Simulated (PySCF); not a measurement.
# BeH2 (SMILES [H][Be][H]): levels of theory compared

We compute a comparison of 6 runs (BCCD(T)/def2-SVP, CCSDT(Q)/def2-SVP, CCSDT/def2-SVP, CISD/def2-SVP, CCSD(T)/def2-SVP, FCI/def2-SVP) of BeH2. The job is set up through a Python script.

The calculation is run with PySCF 2.14.0.

3 further runs of the same task are left out: 3 set aside as unsound or not needed.

**1. The system as given**

The species is BeH2 (3 atoms), meant as a singlet with charge 0. SMILES: `[H][Be][H]`. The shape comes from GFN2-xTB, which is rough for such elements, and wasn't checked as a minimum.

Bond lengths: Be1–H2 1.279 Å, Be1–H3 1.279 Å. Angles: H2–Be1–H3 179.9°.

**2. A single-point energy at BCCD(T)/def2-SVP (run 1)**

input.py

```python
# BeH2
from pyscf import gto, cc
from pyscf.cc.bccd import bccd_kernel_

system = gto.M(
    atom='''
Be    -0.001587    -0.000907    -0.000057
H     -0.034355    -0.043029     2.417186
H      0.035961     0.043936    -2.417149
''',
    spin=0,
    charge=0,
    unit='bohr',
    basis='def2-svp',
    max_memory=1860,
    verbose=3,
)

calc0 = system.RHF()
calc0.conv_tol = 1e-10
calc0.kernel()
if not calc0.converged:
    calc0 = calc0.newton().run(calc0.mo_coeff, calc0.mo_occ)

mycc = cc.CCSD(calc0).run()
mycc = bccd_kernel_(mycc, diis=True)
e_t = mycc.ccsd_t()
e_tot = mycc.e_tot + e_t
print('E = %.10f Eh' % e_tot)
```

Command:

```sh
$ OMP_NUM_THREADS=1 python input.py
```

The log of the run:

```text
converged SCF energy = -15.7515355350233
E(CCSD) = -15.81032148041431  E_corr = -0.05878594539098984
BCCD loop starts.

******** <class 'pyscf.cc.ccsd.CCSD'> ********
CC2 = 0
CCSD nocc = 3, nmo = 19
max_cycle = 50
direct = 0
conv_tol = 1e-07
conv_tol_normt = 1e-05
diis_space = 6
diis_start_cycle = 0
diis_start_energy_diff = 1e+09
Init E_corr(CCSD) = -0.0587781203143817
cycle = 1  E_corr(CCSD) = -0.0591427745913608  dE = -0.000364654277  norm(t1,t2) = 0.00824668
cycle = 2  E_corr(CCSD) = -0.059072330839683  dE = 7.04437517e-05  norm(t1,t2) = 0.00167545
cycle = 3  E_corr(CCSD) = -0.0590247965524083  dE = 4.75342873e-05  norm(t1,t2) = 0.000578577
cycle = 4  E_corr(CCSD) = -0.0590153956715421  dE = 9.40088087e-06  norm(t1,t2) = 0.000141229
cycle = 5  E_corr(CCSD) = -0.0590152164925586  dE = 1.79178984e-07  norm(t1,t2) = 3.84849e-05
cycle = 6  E_corr(CCSD) = -0.0590152787114046  dE = -6.2218846e-08  norm(t1,t2) = 1.19679e-05
cycle = 7  E_corr(CCSD) = -0.0590151347477793  dE = 1.43963625e-07  norm(t1,t2) = 2.29691e-06
cycle = 8  E_corr(CCSD) = -0.0590151157005312  dE = 1.90472481e-08  norm(t1,t2) = 4.23404e-07
CCSD converged
E(CCSD) = -15.81032753731876  E_corr = -0.05901511570053119
BCC iter:    0  E:     -15.810327537319  dE:   -6.057e-06  |t1|:    3.070e-04

******** <class 'pyscf.cc.ccsd.CCSD'> ********
CC2 = 0
CCSD nocc = 3, nmo = 19
max_cycle = 50
direct = 0
conv_tol = 1e-07
conv_tol_normt = 1e-05
diis_space = 6
diis_start_cycle = 0
diis_start_energy_diff = 1e+09
Init E_corr(CCSD) = -0.0590116891550304
cycle = 1  E_corr(CCSD) = -0.0590048268634219  dE = 6.86229161e-06  norm(t1,t2) = 0.000254298
cycle = 2  E_corr(CCSD) = -0.0590067458376788  dE = -1.91897426e-06  norm(t1,t2) = 5.39139e-05
cycle = 3  E_corr(CCSD) = -0.0590079190685219  dE = -1.17323084e-06  norm(t1,t2) = 1.84459e-05
cycle = 4  E_corr(CCSD) = -0.0590078439980003  dE = 7.50705216e-08  norm(t1,t2) = 3.55962e-06
CCSD converged
E(CCSD) = -15.81032749799443  E_corr = -0.05900784399800028
BCC iter:    1  E:     -15.810327497994  dE:    3.932e-08  |t1|:    2.041e-05

******** <class 'pyscf.cc.ccsd.CCSD'> ********
CC2 = 0
CCSD nocc = 3, nmo = 19
max_cycle = 50
direct = 0
conv_tol = 1e-07
conv_tol_normt = 1e-05
diis_space = 6
diis_start_cycle = 0
diis_start_energy_diff = 1e+09
Init E_corr(CCSD) = -0.0590080708571861
cycle = 1  E_corr(CCSD) = -0.0590084810129162  dE = -4.1015573e-07  norm(t1,t2) = 1.60896e-05
cycle = 2  E_corr(CCSD) = -0.0590083300527907  dE = 1.50960126e-07  norm(t1,t2) = 3.36614e-06
cycle = 3  E_corr(CCSD) = -0.05900824020486  dE = 8.98479306e-08  norm(t1,t2) = 1.0591e-06
CCSD converged
E(CCSD) = -15.81032740140994  E_corr = -0.05900824020486004
BCC iter:    2  E:     -15.810327401410  dE:    9.658e-08  |t1|:    8.581e-07
CCSD(T) correction = -0.000256449793228643
E = -15.8105838512 Eh
```

It took 0.8 s on 1 thread of Arm Neoverse V2, shared host; peak memory 0.12 GiB.

**3. The energy at CCSDT(Q)/def2-SVP (run 2)**

calc.py

```python
from pyscf import gto, scf, cc

mol = gto.M(
    atom='Be -0.000840 -0.000480 -0.000030; H -0.018180 -0.022770 1.279120; H 0.019030 0.023250 -1.279100',
    basis='def2-svp',
    spin=0,
    verbose=4,
    max_memory=1860,
)

hf = scf.RHF(mol)
hf.conv_tol = 1e-10
hf.kernel()
if not hf.converged:
    hf = hf.newton().run(hf.mo_coeff, hf.mo_occ)

mycc = cc.CCSDT(hf)
mycc.kernel()
e_bracket, e_q = mycc.ccsdt_q()
energy = mycc.e_tot + e_q
print('E(%s) = %.9f' % ('CCSDT(Q)', energy))
```

Command:

```sh
$ OMP_NUM_THREADS=1 python calc.py
```

The log of the run:

```text
PySCF version 2.14.0

[INPUT] num. atoms = 3
[INPUT] num. electrons = 6
[INPUT] charge = 0
[INPUT] spin (= nelec alpha-beta = 2S) = 0
[INPUT] symmetry False subgroup None
[INPUT] Mole.unit = angstrom
[INPUT] Symbol           X                Y                Z      unit          X                Y                Z       unit  Magmom
[INPUT]  1 Be    -0.000840000000  -0.000480000000  -0.000030000000 AA   -0.001587369945  -0.000907068540  -0.000056691784 Bohr   0.0
[INPUT]  2 H     -0.018180000000  -0.022770000000   1.279120000000 AA   -0.034355220945  -0.043029063856   2.417186480454 Bohr   0.0
[INPUT]  3 H      0.019030000000   0.023250000000  -1.279100000000 AA    0.035961488150   0.043936132396  -2.417148685931 Bohr   0.0

[... 38 lines left out ...]
converged SCF energy = -15.7515355385793
[... 15 lines left out ...]
WARN: A large `blksize` is being used, which may cause large memory consumption
[... 3 lines left out ...]
WARN: A large `blksize_oovv` is being used, which may cause large memory consumption
[... 3 lines left out ...]
WARN: A large `blksize_oooo` is being used, which may cause large memory consumption
[... 7 lines left out ...]
Init t2, MP2 energy = -15.796140662518  E_corr(MP2) -0.044605123939
[... 10 lines left out ...]
RCCSDT converged
[... 5 lines left out ...]
E(CCSDT(Q)) = -15.810698752
```

Wall time 1.3 s (1 thread of Arm Neoverse V2, shared host); peak memory 0.11 GiB.

**4. The energy at CCSDT/def2-SVP (run 3)**

job.py

```python
# BeH2
from pyscf import gto, cc

mol = gto.Mole()
mol.atom = '''
Be      -0.000840      -0.000480      -0.000030
H       -0.018180      -0.022770       1.279120
H        0.019030       0.023250      -1.279100
'''
mol.charge = 0
mol.verbose = 3
mol.basis = 'def2-svp'
mol.max_memory = 1860
mol.spin = 0
mol.build()

mf = mol.RHF()
mf.conv_tol = 1e-10
mf.kernel()
if not mf.converged:
    mf = mf.newton().run(mf.mo_coeff, mf.mo_occ)

mycc = cc.CCSDT(mf)
mycc.kernel()
etot = mycc.e_tot
print('E(%s) = %.9f' % ('CCSDT', etot))
```

Command:

```sh
$ OMP_NUM_THREADS=1 python job.py
```

The log of the run:

```text
converged SCF energy = -15.7515355385793
_make_eris_incore_RCCSDT

WARN: A large `blksize` is being used, which may cause large memory consumption
      for storing contraction intermediates. If memory is sufficient, consider using
      `pyscf.cc.rccsdt_highm.RCCSDT` instead.

WARN: A large `blksize_oovv` is being used, which may cause large memory consumption
      for storing contraction intermediates. If memory is sufficient, consider using
      `pyscf.cc.rccsdt_highm.RCCSDT` instead.

WARN: A large `blksize_oooo` is being used, which may cause large memory consumption
      for storing contraction intermediates. If memory is sufficient, consider using
      `pyscf.cc.rccsdt_highm.RCCSDT` instead.

RCCSDT converged
E(RCCSDT) = -15.8106919313487   E_corr = -0.05915639276935878
E_corr(same-spin) = -0.000986810845424406
E_corr(oppo-spin) = -0.0581695819239344
E(CCSDT) = -15.810691931
```

Run time: 1.2 s. Hardware: 1 thread of Arm Neoverse V2, shared host; peak memory 0.12 GiB.

Runs 4 to 5 aren't shown in full; the table further down has their settings and results.

**5. A single-point energy at FCI/def2-SVP (run 6)**

input.py

```python
# BeH2
from pyscf import gto, mcscf
from pyscf import fci

mol = gto.Mole()
mol.atom = '''
Be    -0.001587    -0.000907    -0.000057
H     -0.034355    -0.043029     2.417186
H      0.035961     0.043936    -2.417149
'''
mol.basis = 'def2-svp'
mol.verbose = 3
mol.max_memory = 1860
mol.unit = 'bohr'
mol.spin = 0
mol.build()

mf = mol.RHF()
mf.conv_tol = 1e-10
mf.kernel()
if not mf.converged:
    mf = mf.newton().run(mf.mo_coeff, mf.mo_occ)

cas = mcscf.CASCI(mf, mf.mo_coeff.shape[-1] - 0, (mol.nelec[0] - 0, mol.nelec[1] - 0))  # full CI above the frozen core
cas.fcisolver = fci.direct_spin0.FCI(mol)  # even spin states alone
cas.kernel()
print('<S^2> = %.4f' % cas.fcisolver.spin_square(cas.ci, cas.ncas, cas.nelecas)[0])
e_tot = cas.e_tot
print(f'total energy: {e_tot:.8f} hartree')
```

Command:

```sh
$ OMP_NUM_THREADS=1 python input.py
```

The log of the run:

```text
converged SCF energy = -15.7515355350233
CASCI E = -15.8107025171489  E(CI) = -19.3262724065741  S^2 = 0.0000000
<S^2> = 0.0000
total energy: -15.81070252 hartree
```

It took 36 s on 1 thread of Arm Neoverse V2, shared host; peak memory 0.29 GiB.

**6. The series**

```
run              level  energy (Eh)  correlation energy (mEh)  wall time
  1   BCCD(T)/def2-SVP   -15.810584                     -59.0      0.8 s
  2  CCSDT(Q)/def2-SVP   -15.810699                     -59.2      1.3 s
  3     CCSDT/def2-SVP   -15.810692                     -59.2      1.2 s
  4      CISD/def2-SVP   -15.809499                     -58.0     0.61 s
  5   CCSD(T)/def2-SVP   -15.810579                     -59.0     0.66 s
  6       FCI/def2-SVP   -15.810703                     -59.2       36 s
```

**7. Results**

| quantity | value |
| --- | --- |
| run 6: total energy | -15.81070 Eh |
| run 6: dipole moment (Hartree–Fock density) | 0.01 D |
| run 6: HOMO energy (Hartree–Fock orbitals) | -12.41 eV |
| run 6: LUMO energy (Hartree–Fock orbitals) | 1.91 eV |
| run 6: HOMO–LUMO gap (Hartree–Fock orbitals) | 14.32 eV |
| run 6: correlation energy | -59.2 mEh |

In words: Against full CI in this basis: BCCD(T) +0.1 mEh; CCSDT(Q) +0.0 mEh; CCSDT +0.0 mEh; CISD +1.2 mEh; CCSD(T) +0.1 mEh. All runs together took 41 s, the longest 36 s.
